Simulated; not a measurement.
**NbPbI: a trial structure relaxed**

Where does NbPbI go from the start given, EuAgBi type (P6_3/mmc, No. 194)?

Computed with an electronic-structure code (DFT PBE, scalar-relativistic, plane waves, PAW, unless a step's input says otherwise).

1 further run of the same task is left out (it didn't finish).

## Step 1: The starting structure

It takes space group P6_3/mmc (No. 194, hexagonal). The conventional cell has a = 4.996 Å, b = 4.996 Å, c = 8.338 Å, α = 90.00°, β = 90.00°, γ = 120.00°. Nb (site symmetry -3m) is surrounded by 6 Pb at 3.56 Å and 6 I at 3.56 Å. Around Pb (site symmetry -6m2) lie 3 I at 2.88 Å. I (site symmetry -6m2) is surrounded by 3 Pb at 2.88 Å and 6 Nb at 3.56 Å.

Coordinates:

```cif
data_structure
_symmetry_space_group_name_H-M 'P 1'
_symmetry_Int_Tables_number 1
_cell_length_a 4.9964
_cell_length_b 4.9964
_cell_length_c 8.3383
_cell_angle_alpha 90.000
_cell_angle_beta 90.000
_cell_angle_gamma 120.000
_cell_volume 180.27
loop_
_atom_site_label
_atom_site_type_symbol
_atom_site_fract_x
_atom_site_fract_y
_atom_site_fract_z
_atom_site_occupancy
Nb1 Nb 0.00000 0.00000 0.00000 1
Nb2 Nb 0.00000 0.00000 0.50000 1
Pb1 Pb 0.33333 0.66667 0.75000 1
Pb2 Pb 0.66667 0.33333 0.25000 1
I1 I 0.33333 0.66667 0.25000 1
I2 I 0.66667 0.33333 0.75000 1
```

## Step 2: Probe: one point at the start

Contents of input.yaml:

```yaml
crystal:
  lattice:
    - [4.996422414, 0.0, 0.0]
    - [-2.498211207, 4.3270287386, 0.0]
    - [0.0, 0.0, 8.3382955103]
  atoms:
    - { symbol: Nb, position: [0.0, 0.0, 0.0] }
    - { symbol: Nb, position: [0.0, 0.0, 0.5] }
    - { symbol: Pb, position: [0.3333333333, 0.6666666667, 0.75] }
    - { symbol: Pb, position: [0.6666666667, 0.3333333333, 0.25] }
    - { symbol: I, position: [0.3333333333, 0.6666666667, 0.25] }
    - { symbol: I, position: [0.6666666667, 0.3333333333, 0.75] }
basis:
  ecutwfc: 420
kpoints:
  mp_grid: { grid: [6, 6, 2] }
hamiltonian:
  xc: pbe
scf:
  occupations: { method: gaussian, width: 0.1 }
  lower_state_search: "off"
output:
  forces: true
  stress: true
  eigenvalues: true
```

The run is started by

```console
$ dft run input.yaml --threads 1 --pin off --max-ram 2560MiB --backend cpu --events-out ev --progress --plain --runs-dir out
```

What it wrote, cut to the lines that bear on the results:

```text
[...]
SCF converged after 7 iterations
Free energy (F): -47933.027493 eV
[...]
E sigma→0 (E₀):  -47932.991729 eV
Entropy (-TS):   -0.071528 eV (-11.921 meV/atom)
Fermi energy:    11.097723 eV
[...]
--- Forces (eV/Å), atoms counted from 1 ---
  atom   1  Nb     0.00000000     0.00000000     0.00000000
  atom   2  Nb    -0.00000000     0.00000000    -0.00000000
  atom   3  Pb     0.00000000    -0.00000000     0.00000000
  atom   4  Pb     0.00000000     0.00000000     0.00000000
  atom   5  I      0.00000000     0.00000000     0.00000000
  atom   6  I     -0.00000000     0.00000000     0.00000000
[...]
--- Stress (GPa, compression-positive) ---
        8.087828       0.000000       0.000000
       -0.000000       8.087828       0.000000
        0.000000       0.000000     -13.718643
  P = ⅓ Tr σ = 0.8190 GPa (8.190 kbar)
--- Band table (eV; the first three rows and the last of 14) ---
[...]
```

It took 2.1 s on 1 thread of AMD EPYC 9R45 (Zen 5), shared host; peak memory 0.52 GiB.

The probe gives pressure 0.8 GPa, largest force 0.00 eV/Å, gap on this mesh none (metal). By this gap the next run takes a mesh of 12×12×6.

(Part 1 of 3 ends here.)
